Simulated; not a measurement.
# CrCl3 (C2/m): equation of state, part 2 of 4

Aim: the bulk modulus of CrCl3 (C2/m) from energies at several volumes around the relaxed one, with shape and atoms relaxed at each.

DFT PBE+U (U_eff = 3.7 eV on Cr 3d), scalar-relativistic, plane waves, PAW. The runs add the D3(BJ) dispersion term to the functional named.

### Step 3. Volume × 1.020

The input, input.yaml:

```yaml
crystal:
  lattice:
    - [6.0395835942, 0.0, 0.01084765]
    - [0.0, 10.4789799052, 0.0]
    - [-1.9603517102, 0.0, 5.8341657712]
  atoms:
    - { symbol: Cr, position: [0.5, -0.3332188521, 0.0], spin: 3.12 }
    - { symbol: Cr, position: [0.5, 0.3332188521, 0.0], spin: 3.12 }
    - { symbol: Cl, position: [0.2216150749, 0.0, 0.2332069355] }
    - { symbol: Cl, position: [0.7783849251, 0.0, 0.7667930645] }
    - { symbol: Cl, position: [0.7505818013, -0.1758305526, 0.2320114842] }
    - { symbol: Cl, position: [0.2494181987, 0.1758305526, 0.7679885158] }
    - { symbol: Cl, position: [0.2494181987, -0.1758305526, 0.7679885158] }
    - { symbol: Cl, position: [0.7505818013, 0.1758305526, 0.2320114842] }
    - { symbol: Cr, position: [1.0, 0.1667811528, 0.0], spin: -3.12 }
    - { symbol: Cr, position: [1.0, 0.8332188472, 0.0], spin: -3.12 }
    - { symbol: Cl, position: [0.7216150775, 0.5, 0.2332069386] }
    - { symbol: Cl, position: [1.2783849225, 0.5, 0.7667930614] }
    - { symbol: Cl, position: [1.2505818072, 0.3241694507, 0.2320114896] }
    - { symbol: Cl, position: [0.7494181928, 0.6758305493, 0.7679885104] }
    - { symbol: Cl, position: [0.7494181928, 0.3241694507, 0.7679885104] }
    - { symbol: Cl, position: [1.2505818072, 0.6758305493, 0.2320114896] }
basis:
  ecutwfc: 300
  ecutrho_ratio: 4
kpoints:
  mp_grid: { grid: [4, 2, 4] }
hamiltonian:
  xc: pbe
  hubbard:
    sites:
      - { species: Cr, l: d, u_eff: 3.7, starting_ns: start.occupation_matrices }
    ns_hold: { iters: 6 }
  dispersion: d3bj
scf:
  occupations: { method: gaussian, width: 0.05 }
  lower_state_search: "off"
output:
  forces: true
  stress: true
  eigenvalues: true
  populations: true
magnetization:
  spin_polarized: true
relax:
  f_tol: 0.01
  max_steps: 40
  cell: { stress_tol: 0.1, fix: [volume] }
```

The open shells start from the occupation matrices of the run at the neighbouring geometry (file start.occupation_matrices).

Command:

```sh
dft run input.yaml --threads 4 --pin off --max-ram 10240MiB --backend cpu --events-out ev --progress --plain --runs-dir out
```

Standard output:

```text
Warning: basis.ecutwfc = 300 eV is below the records' recommended 420 eV, and the density's cutoff is lower with it unless basis.ecutrho_ratio is high enough to keep the records' density cutoff: compare with a run at a higher cutoff
Warning: basis.ecutrho_ratio = 4 (ecutrho = 1200 eV) is below the records' recommended 1680 eV
Warning: RAYON_NUM_THREADS=4 ignored (pool sized by the plan → 4); use --threads N
Cr: projections on atomic orbitals take those of the free atom [Ne] 3s2 3p6 3d5 4s1, of charge +0.00 (hamiltonian.pseudopotentials.projection_atoms); the dataset's partial waves leave at most 7.0e-7 of an orbital's norm unspanned inside its sphere
Cl: projections on atomic orbitals take those of the free atom [Ne] 3s2 3p5, of charge +0.00 (hamiltonian.pseudopotentials.projection_atoms); the dataset's partial waves leave at most 2.1e-7 of an orbital's norm unspanned inside its sphere
hamiltonian.hubbard.sites[].starting_ns: atoms 0, 1, 8, 9 take their starting occupation matrices from start.occupation_matrices, whose run converged (SHA-256 )
Engine: dft, aarch64-unknown-linux-gnu
Pseudopotentials: kind: paw
Pseudopotential: Cr, paw, valence charge 14, recommended cutoff 420 eV (normal), Cr.paw
Pseudopotential: Cl, paw, valence charge 7, recommended cutoff 420 eV (normal), Cl.paw
Functional definition: PBE
  parameter kappa = 0.804
  parameter beta = 0.06672455060314922
  exchange = pbe_x(kappa = kappa, mu = beta*pi^2/3)
  correlation = pbe_c(beta = beta)
Crystal: 16 atoms, lattice volume = 369.459 Å³
Basis set: ecut = 300 eV, 4363 PW (Γ), exchange–correlation on 72×120×72 points (8 copies of the dense FFT grid, shifted against one another)
Bands: 93, of which v1, the nominal top of the filled ones, is band 70 counted from 1 (69 counted from 0)
Symmetry: 4 space group operations
Space group: P2/m (ITA 10), of the structure as read, at distance tolerance 7.2e-5 Å
Magnetic group: BNS 10.49 (UNI 56), of the structure as read, at distance tolerance 7.2e-5 Å
k-points: 20 of 32
Non-local potential: Cr, projectors of the file, l = 0: 3, l = 1: 2, l = 2: 3, l = 3: 1
Non-local potential: Cl, projectors of the file, l = 0: 2, l = 1: 2, l = 2: 2
PAW form: soft (Blöchl's): semilocal exchange-correlation on the pseudo side does not see the compensation charge
PAW one-centre angular grid: Cr, 590 points (default); XC on 64 Gauss nodes
PAW one-centre angular grid: Cl, 110 points (default); XC on 64 Gauss nodes
Initial density: superposition of atomic densities (chi_scale 0.1, normalization cell, long waves kept (reshape's long-wave potential 0.16 eV rms))
Starting moments: Σ|m| = 12.48 μB on 4 of 16 sites
Starting magnetic order: antiferromagnet; a translation exchanges its spin sublattices: spin-degenerate at every k-point
Initial wavefunctions: pseudopotential atomic-orbital guess
Functional: x = pbe(κ = 0.804, μ = 0.2195149727645171), c = pbe(β = 0.06672455060314922)
WARN: the translation (0.5, 0.5, 0) carries every atom to within crystal.symmetry.tolerance of an atom of its element with the starting moment reversed, but both spin channels are solved: site 5 translated lies 8.65e-9 (fractional; 5.31e-8 Å) from site 13 (counted from 0 in this solve's list of atoms, which can differ from the deck's where the deck declares a space group, asks for a supercell or sets defects), and one channel is solved only where every such distance is under 5.68e-14 (fractional). A two-channel solve makes about twice the Hamiltonian applications of a one-channel solve. Where the deck types every atom, coordinates typed digit for digit as the partner's plus the translation, between 0 and 1 (0.2553 and 0.7553), lie under that distance; relaxed ones, or ones converted from Cartesian, may not. crystal.symmetry.spin_inversion_symmetry: false solves both channels without this notice (see the input reference for what else it changes)
SCF iter   1: F=—  HF=-26481.494155 eV  |F-HF|=—  |Δ(HF+E_count)|=         —  Δρ=4.50e-2 (↑4.50e-2 ↓4.50e-2)  dr2=5.06e1  dr2_m=8.95e-1  M=0.000 μB ∫|m|=15.088 μB  β_m=1.00  ethr=3.10e-3  ⟨swp⟩=6.3  Hψ=14158  notcnv=0  defer=174
preconditioner: auto → Resta (q_TF=auto, 2.321 Å⁻¹)  ε∞=5.5  [insulator: Δε(μ)=0.787 eV  Ē_g=9.508 eV  σ=0.050 eV  W_gap=1.00  n_scr=82 (ndim 8)  ℏωp=20.1 eV  f_vac=0.054  D(μ)=0.00/eV (n_scr^D=0)  ε∞_Penn≈5.5]
spin=Collinear: Resta preconditioning applied to the charge; magnetization (m = ρ↑ − ρ↓) channel mixes plain (no charge-response kernel on spin).
SCF iter   2: F=—  HF=-26477.609853 eV  |F-HF|=—  |Δ(HF+E_count)|=    3.88e0  Δρ=1.97e-2 (↑1.97e-2 ↓1.97e-2)  dr2=4.18e0  dr2_m=2.79e-1  M=0.000 μB ∫|m|=14.247 μB  β_m=0.30  ethr=3.10e-3  ⟨swp⟩=3.0  Hψ=7400  notcnv=0  defer=760
SCF iter   3: F=—  HF=-26477.342140 eV  |F-HF|=—  |Δ(HF+E_count)|=   2.68e-1  Δρ=1.09e-2 (↑1.09e-2 ↓1.09e-2)  dr2=1.88e0  dr2_m=7.36e-2  M=0.000 μB ∫|m|=14.447 μB  β_m=1.00  ethr=2.99e-3  ⟨swp⟩=2.0  Hψ=4440  notcnv=0  defer=760
SCF iter   4: F=—  HF=-26477.238293 eV  |F-HF|=—  |Δ(HF+E_count)|=   1.04e-1  Δρ=3.75e-3 (↑3.75e-3 ↓3.75e-3)  dr2=1.65e-1  dr2_m=6.40e-3  M=0.000 μB ∫|m|=14.561 μB  β_m=1.00  ethr=1.34e-3  ⟨swp⟩=2.0  Hψ=5520  notcnv=0  defer=760
SCF iter   5: F=—  HF=-26477.315162 eV  |F-HF|=—  |Δ(HF+E_count)|=   7.69e-2  Δρ=4.34e-3 (↑4.33e-3 ↓4.34e-3)  dr2=2.47e-1  dr2_m=1.51e-2  M=0.000 μB ∫|m|=14.338 μB  β_m=0.30  ethr=1.18e-4  ⟨swp⟩=2.0  Hψ=5920  notcnv=0  defer=760
SCF iter   6: F=—  HF=-26477.329671 eV  |F-HF|=—  |Δ(HF+E_count)|=   1.45e-2  Δρ=1.25e-3 (↑1.25e-3 ↓1.25e-3)  dr2=1.25e-2  dr2_m=2.02e-3  M=0.000 μB ∫|m|=14.386 μB  β_m=1.00  ethr=1.18e-4  ⟨swp⟩=2.1  Hψ=4958  notcnv=0  defer=760
SCF iter   7: F=—  HF=-26477.366528 eV  |F-HF|=—  |Δ(HF+E_count)|=   3.69e-2  Δρ=1.45e-3 (↑1.45e-3 ↓1.45e-3)  dr2=3.21e-2  dr2_m=7.92e-4  M=0.000 μB ∫|m|=14.411 μB  β_m=1.00  ethr=8.93e-6  ⟨swp⟩=2.0  Hψ=6976  notcnv=0  defer=760
Mixer restart at iter 7: flushing history
SCF iter   8: F=—  HF=-26477.374377 eV  |F-HF|=—  |Δ(HF+E_count)|=         —  Δρ=3.20e-4 (↑3.20e-4 ↓3.20e-4)  dr2=1.30e-3  dr2_m=7.68e-5  M=0.000 μB ∫|m|=14.371 μB  β_m=0.30  ethr=8.93e-6  ⟨swp⟩=2.1  Hψ=5776  notcnv=0  defer=760
SCF iter   9: F=—  HF=-26477.380476 eV  |F-HF|=—  |Δ(HF+E_count)|=   6.10e-3  Δρ=2.50e-4 (↑2.50e-4 ↓2.50e-4)  dr2=1.26e-4  dr2_m=1.81e-4  M=0.000 μB ∫|m|=14.354 μB  β_m=0.30  ethr=9.32e-7  ⟨swp⟩=2.5  Hψ=5200  notcnv=0  defer=760
Mixer restart at iter 9: flushing history
spin-set hold released at iteration 9 (site moments contracting): the magnetisation degrees of freedom join the quasi-Newton model from the next iteration; the mixer history was flushed
SCF iter  10: F=—  HF=-26477.383725 eV  |F-HF|=—  |Δ(HF+E_count)|=   3.25e-3  Δρ=2.24e-4 (↑2.24e-4 ↓2.24e-4)  dr2=9.74e-5  dr2_m=1.49e-4  M=0.000 μB ∫|m|=14.345 μB  β_m=0.65  ethr=9.00e-8  ⟨swp⟩=2.0  Hψ=5618  notcnv=0  defer=760
SCF iter  11: F=—  HF=-26477.387306 eV  |F-HF|=—  |Δ(HF+E_count)|=   3.58e-3  Δρ=8.95e-5 (↑8.95e-5 ↓8.94e-5)  dr2=1.93e-5  dr2_m=2.19e-5  M=0.000 μB ∫|m|=14.316 μB  β_m=0.80  ethr=6.96e-8  ⟨swp⟩=2.0  Hψ=5762  notcnv=0  defer=760
SCF iter  12: F=—  HF=-26477.387359 eV  |F-HF|=—  |Δ(HF+E_count)|=   5.30e-5  Δρ=9.98e-5 (↑9.96e-5 ↓9.98e-5)  dr2=6.94e-5  dr2_m=2.11e-5  M=0.000 μB ∫|m|=14.305 μB  β_m=0.90  ethr=1.38e-8  ⟨swp⟩=2.0  Hψ=5760  notcnv=0  defer=760
SCF iter  13: F=—  HF=-26477.387375 eV  |F-HF|=—  |Δ(HF+E_count)|=   1.58e-5  Δρ=2.42e-5 (↑2.42e-5 ↓2.42e-5)  dr2=9.68e-6  dr2_m=1.22e-7  M=0.000 μB ∫|m|=14.297 μB  β_m=0.81  ethr=1.38e-8  ⟨swp⟩=2.0  Hψ=5760  notcnv=0  defer=760
SCF iter  14: F=—  HF=-26477.387374 eV  |F-HF|=—  |Δ(HF+E_count)|=   1.01e-6  Δρ=4.72e-6 (↑4.71e-6 ↓4.72e-6)  dr2=4.18e-7  dr2_m=1.04e-8  M=0.000 μB ∫|m|=14.295 μB  β_m=0.89  ethr=6.92e-9  ⟨swp⟩=2.1  Hψ=5357  notcnv=0  defer=760
SCF iter  15: F=-26477.387374 eV  HF=-26477.387374 eV  |F-HF|=2.66e-9  |Δ(HF+E_count)|=   1.35e-8  Δρ=4.85e-7 (↑4.71e-7 ↓4.85e-7)  dr2=2.08e-9  dr2_m=3.59e-10  M=0.000 μB ∫|m|=14.295 μB  ethr=7.14e-11  ⟨swp⟩=14.4  Hψ=18212  notcnv=0
SCF 1 converged in 15 iterations: F = -26477.387374 eV  dr2 = 2.08e-9
relax step   1: F+E_penalty+E_count = -26477.38737378 eV  Δ(F+E_penalty+E_count) = +0.000e0 eV  max|allowed force component| = 1.342e-1 eV/Å  Δτ_max = 0.0000 Å  P = -1.109 GPa  Ω = 369.459 Å³  fix = [volume]  reactions: volume -1.109 GPa  (15 SCF iters, dr2 threshold 1.00e-7 eV, accepted)
[... from here on, the SCF cycles and remarks between the steps are left out ...]
relax step   2: F+E_penalty+E_count = -26477.40385336 eV  Δ(F+E_penalty+E_count) = -1.648e-2 eV  max|allowed force component| = 1.430e-2 eV/Å  Δτ_max = 0.0173 Å  P = -0.427 GPa  Ω = 369.459 Å³  fix = [volume]  reactions: volume -0.427 GPa  (12 SCF iters, dr2 threshold 1.13e-6 eV, accepted)
relax step   3: F+E_penalty+E_count = -26477.40379852 eV  Δ(F+E_penalty+E_count) = +5.483e-5 eV  max|allowed force component| = 1.241e-2 eV/Å  Δτ_max = 0.0094 Å  P = -0.369 GPa  Ω = 369.459 Å³  energy of the carried Pulay correction = -1.681e-15 eV  fix = [volume]  (12 SCF iters, dr2 threshold 1.28e-8 eV, rejected (line search))
relax step   4: F+E_penalty+E_count = -26477.40428669 eV  Δ(F+E_penalty+E_count) = -4.333e-4 eV  max|allowed force component| = 1.648e-3 eV/Å  Δτ_max = 0.0047 Å  P = -0.391 GPa  Ω = 369.459 Å³  energy of the carried Pulay correction = -1.681e-15 eV  fix = [volume]  reactions: volume -0.391 GPa  (13 SCF iters, accepted)
relax step   5: F+E_penalty+E_count = -26477.39945363 eV  Δ(F+E_penalty+E_count) = +4.833e-3 eV  max|allowed force component| = 1.180e-3 eV/Å  Δτ_max = 0.0000 Å  P = -0.381 GPa  Ω = 369.459 Å³  fix = [volume]  reactions: volume -0.381 GPa  stress off target by 1.25e-1 GPa on what of the cell is left free  SCF on the basis re-selected at this cell (its energy is not comparable with the rows above)  (13 SCF iters)
relax step   6: F+E_penalty+E_count = -26477.39991773 eV  Δ(F+E_penalty+E_count) = -4.641e-4 eV  max|allowed force component| = 1.196e-3 eV/Å  Δτ_max = 0.0020 Å  P = -0.348 GPa  Ω = 369.459 Å³  energy of the carried Pulay correction = +5.929e-5 eV  fix = [volume]  reactions: volume -0.348 GPa  (12 SCF iters, dr2 threshold 3.88e-8 eV, accepted)
relax step   7: F+E_penalty+E_count = -26477.39743203 eV  Δ(F+E_penalty+E_count) = +2.486e-3 eV  max|allowed force component| = 1.202e-3 eV/Å  Δτ_max = 0.0000 Å  P = -0.349 GPa  Ω = 369.459 Å³  fix = [volume]  reactions: volume -0.349 GPa  stress off target by 6.97e-2 GPa on what of the cell is left free  SCF on the basis re-selected at this cell (its energy is not comparable with the rows above)  (11 SCF iters)
basis re-selected at this cell: Δ(F+E_penalty+E_count) = +2.486e-3 eV, ΔP = -0.001 GPa vs the last step (what re-selecting the basis moved, of the pressure what is left beyond the Pulay correction that the steps carried, after the strain that the cell walked since its last selection, with what the two solves' SCF thresholds leave and, on support functions, any second-order correction that the steps lacked; it is no measure of the basis error at this ecutwfc). This SCF's stress stands 6.97e-2 GPa from its target on what of the cell is left free (relax.cell.stress_tol is 1.00e-1 GPa) and its largest allowed force component is 1.20e-3 eV/Å (relax.f_tol is 1.00e-2 eV/Å): within both
SCF converged after 11 iterations
Magnetization: 0.0000 μB (70.0000 up, 70.0000 down)
Absolute magnetization: 14.1753 μB (∫|ρ↑−ρ↓|, with the PAW one-centre terms)
Spin contamination: 6.3413 ħ² per cell (⟨S²⟩ above its minimum at these occupations)
Per-site moments (μB) at R_I (Å): [(2.838091489220576, 0.9780591265036863), (2.838091489220576, 0.9780591265036863), (0.06666272398993207, 0.9786620081804781), (0.0666627239899322, 0.978662008180478), (-0.0018501604405513062, 0.9780591188536164), (-0.001850160440551407, 0.9780591188536166), (-0.0018501604405509885, 0.9780591188536166), (-0.0018501604405510481, 0.9780591188536164), (-2.8380913885070482, 0.9780591188536164), (-2.8380913885070487, 0.9780591188536164), (-0.06666274775218296, 0.9786620176837357), (-0.066662747752183, 0.9786620176837356), (0.0018501446590640865, 0.9780591265036864), (0.0018501446590639453, 0.9780591265036863), (0.0018501446590637942, 0.9780591265036863), (0.0018501446590638293, 0.9780591265036864)]
Free energy (F): -26477.397432 eV
Harris-Foulkes:  -26477.397432 eV  (|F-HF|=8.73e-11)
Internal energy: -26477.397432 eV  (E = F + TS)
E sigma→0 (E₀):  -26477.397432 eV
Fermi energy:    4.089691 eV
--- Per-component energies (eV) ---
  E_band       = -1662.666722
  E_kinetic    = 3288.812252
  E_local      = -13739.493405  (includes V_loc(G=0)·N_el)
  E_nonlocal   = 675.616553
  E_hartree    = 5619.240453
  E_xc         = -1835.534352
  E_vxc        = -2164.929879  (∫ρ·V_xc dr)
  E_hubbard    = 7.895115  (on-site DFT+U / exact-exchange correction)
  E_vhub       = -17.381135  (the Hubbard potential's part of the band-sum identity)
  E_paw        = -12705.335333  (= ΣΔE_a)
  E_vpaw       = -943.784530  (= ΣTr[D̂ρ^β])
  E_aug_tail   = 0.013396  (compensation charges beyond the density's cutoff)
  E_ewald      = -7784.719845
  E_disp       = -3.892267  (pairwise vdW)
  E_smearing   = -0.000000  (= −TS)
  E_closure    = -0.000000  (closes the sum)
  Σ components = -26477.397432   (vs F -26477.397432, Δ=0.00e0)
--- Specified on-site occupations, and those of the state reported ---
  electrons in the specified blocks: 17.9495 specified, 17.9305 found
  site 8 (l=d) ↑: largest change of an orbital's occupation 0.0015; electrons 0.6792 specified, 0.6745 found; spectral distance 0.0023
  site 9 (l=d) ↑: largest change of an orbital's occupation 0.0015; electrons 0.6792 specified, 0.6745 found; spectral distance 0.0023
  site 1 (l=d) ↓: largest change of an orbital's occupation 0.0015; electrons 0.6792 specified, 0.6745 found; spectral distance 0.0023
  site 0 (l=d) ↓: largest change of an orbital's occupation 0.0015; electrons 0.6792 specified, 0.6745 found; spectral distance 0.0023
  site 8 (l=d) ↓: largest change of an orbital's occupation 0.0004; electrons 3.8081 specified, 3.8081 found; spectral distance 0.0002
  site 9 (l=d) ↓: largest change of an orbital's occupation 0.0004; electrons 3.8081 specified, 3.8081 found; spectral distance 0.0002
  site 1 (l=d) ↑: largest change of an orbital's occupation 0.0004; electrons 3.8081 specified, 3.8081 found; spectral distance 0.0002
  site 0 (l=d) ↑: largest change of an orbital's occupation 0.0004; electrons 3.8081 specified, 3.8081 found; spectral distance 0.0002
--- Forces (eV/Å), atoms counted from 1 ---
  atom   1  Cr    -0.00000000     0.00035175     0.00000000
  atom   2  Cr     0.00000000    -0.00035175    -0.00000000
  atom   3  Cl    -0.00040184    -0.00000000     0.00020601
  atom   4  Cl     0.00040184     0.00000000    -0.00020601
  atom   5  Cl    -0.00029190     0.00013612     0.00120173
  atom   6  Cl     0.00029190    -0.00013612    -0.00120173
  atom   7  Cl     0.00029190     0.00013612    -0.00120173
  atom   8  Cl    -0.00029190    -0.00013612     0.00120173
  atom   9  Cr    -0.00000000     0.00035214     0.00000000
  atom  10  Cr     0.00000000    -0.00035214    -0.00000000
  atom  11  Cl    -0.00040177    -0.00000000     0.00020607
  atom  12  Cl     0.00040177     0.00000000    -0.00020607
  atom  13  Cl    -0.00029161     0.00013639     0.00120171
  atom  14  Cl     0.00029161    -0.00013639    -0.00120171
  atom  15  Cl     0.00029161     0.00013639    -0.00120171
  atom  16  Cl    -0.00029161    -0.00013639     0.00120171
  max |Σ_I F_I| component: 2.17e-19 eV/Å
--- Stress (GPa, compression-positive) ---
       -0.384933      -0.000000       0.004696
       -0.000000      -0.381600       0.000000
        0.004699       0.000000      -0.279050
  P = ⅓ Tr σ = -0.3485 GPa (-3.485 kbar)
--- Band table (eV; the first three rows and the last of 40) ---
  k-point 0 ↑: bands = ["-69.5772", "-69.5768", "-66.4082", "-66.4076", "-40.8698", "-40.8680", "-40.8675", "-40.8623", "-40.8620", "-40.8594", "-37.7617", "-37.7546", "-37.7531", "-37.7494", "-37.7351", "-37.7348", "-11.4770", "-11.1067", "-10.8610", "-10.5399", "-10.5087", "-10.4229", "-10.4220", "-10.3844", "-10.3747", "-10.3344", "-10.3167", "-10.3150", "-1.4579", "-1.3437", "-1.2287", "-0.9634", "-0.8972", "-0.6149", "-0.5495", "-0.4481", "-0.3595", "-0.1180", "0.0226", "0.0568", "0.1036", "0.2150", "0.2405", "0.4671", "0.5118", "0.5850", "0.6890", "0.8942", "1.0356", "1.0494", "1.1107", "1.2318", "1.3760", "1.5963", "1.6140", "1.6183", "1.6854", "1.7856", "1.9128", "2.1123", "2.1514", "2.3108", "2.4228", "2.5010", "2.5164", "2.5480", "2.6728", "2.7400", "2.9030", "2.9050", "5.3202", "5.4510", "5.5161", "5.5466", "7.0011", "7.1722", "7.3046", "7.3573", "7.3752", "7.4822", "7.4824", "7.5064", "7.5340", "7.5905", "9.7953", "10.7118", "11.0907", "11.2117", "11.5429", "12.1104", "12.1461", "12.4517", "12.5249"]
[... 3 lines left out ...]
Occupation matrices written to <dir>
--- Relaxed structure (5 steps of the walk, 4 accepted, 2 SCFs on fresh bases) ---
  F+E_penalty+E_count = -26477.39743203 eV   max|allowed force component| = 1.202e-3 eV/Å   (the final SCF, on the basis selected at the relaxed cell)
  cell:  # Å, volume = 369.4595 Å³
    - [6.0243761017746085, 0.0, 0.013565753864839438]
    - [0.0, 10.450059720833487, 0.0]
    - [-1.9528439303927139, 0.0, 5.864221918091707]
  atoms:
    - { symbol: Cr, position: [0.5, -0.3332330944722471, 0.0] }
    - { symbol: Cr, position: [0.5, 0.3332330944722471, 0.0] }
    - { symbol: Cl, position: [0.21935203152480992, 6.466529795206314e-21, 0.23028898570508094] }
    - { symbol: Cl, position: [0.7806479684751902, 6.466529795206314e-21, 0.7697110142949192] }
    - { symbol: Cl, position: [0.7502471566047029, -0.17649310971954663, 0.22932984298016645] }
    - { symbol: Cl, position: [0.24975284339529744, 0.17649310971954663, 0.7706701570198338] }
    - { symbol: Cl, position: [0.24975284339529744, -0.17649310971954663, 0.7706701570198338] }
    - { symbol: Cl, position: [0.7502471566047029, 0.17649310971954663, 0.22932984298016645] }
    - { symbol: Cr, position: [1.0, 0.16676689695307376, 0.0] }
    - { symbol: Cr, position: [1.0, 0.8332331030469262, 0.0] }
    - { symbol: Cl, position: [0.7193520228905517, 0.49999999999999994, 0.23028897672331017] }
    - { symbol: Cl, position: [1.2806479771094483, 0.49999999999999994, 0.76971102327669] }
    - { symbol: Cl, position: [1.2502471542503804, 0.3235068798409198, 0.22932984420818392] }
    - { symbol: Cl, position: [0.7497528457496196, 0.6764931201590801, 0.7706701557918162] }
    - { symbol: Cl, position: [0.7497528457496196, 0.3235068798409198, 0.7706701557918162] }
    - { symbol: Cl, position: [1.2502471542503804, 0.6764931201590801, 0.22932984420818392] }
--- Löwdin populations: 16 sites ---
  site symbol       q [e]    m [muB]
     0     Cr     12.9411     3.1549
     1     Cr     12.9411     3.1549
     2     Cl      7.2872     0.0763
     3     Cl      7.2872     0.0763
     4     Cl      7.2894    -0.0009
     5     Cl      7.2894    -0.0009
     6     Cl      7.2894    -0.0009
     7     Cl      7.2894    -0.0009
     8     Cr     12.9411    -3.1549
     9     Cr     12.9411    -3.1549
    10     Cl      7.2872    -0.0763
    11     Cl      7.2872    -0.0763
    12     Cl      7.2894     0.0009
    13     Cl      7.2894     0.0009
    14     Cl      7.2894     0.0009
    15     Cl      7.2894     0.0009
  spilling = 0.005512 (of n_electrons = 140.000000)
```

It took 6.3 min on 4 threads of Arm Neoverse N1, shared host; peak memory 1.3 GiB.

How the relaxation went:

| step | energy from step 1 (meV/atom) | largest force component (eV/Å) | pressure (GPa) | volume (Å³/atom) |
| --- | --- | --- | --- | --- |
| 1 | 0.0 | 0.134 | -1.11 | 23.091 |
| 2 | -1.0 | 0.014 | -0.43 | 23.091 |
| 3 | -1.0 | 0.012 | -0.37 | 23.091 |
| 4 | -1.1 | 0.002 | -0.39 | 23.091 |
| 5 | -0.8 | 0.001 | -0.38 | 23.091 |
| 6 | -0.8 | 0.001 | -0.35 | 23.091 |
| 7 | -0.6 | 0.001 | -0.35 | 23.091 |

Step 1 is the start. Step 3 was tried and not accepted. Step 5 repeats a cell on a basis chosen anew, so the energy can jump there without a move. Step 7 repeats the geometry before it on a plane-wave basis chosen anew for the final cell, which shifts the energy by +0.2 meV/atom. The run keeps the 4 symmetry operations that it found, so it can't reach a distortion that breaks them.

Result: volume 23.091 Å³/atom, pressure -0.35 GPa, gap on the mesh 2.32 eV, moments in the atoms' spheres Cr 2.84, -2.84; Cl 0.07, -0.07 μB.

(Continued in part 3 of 4.)
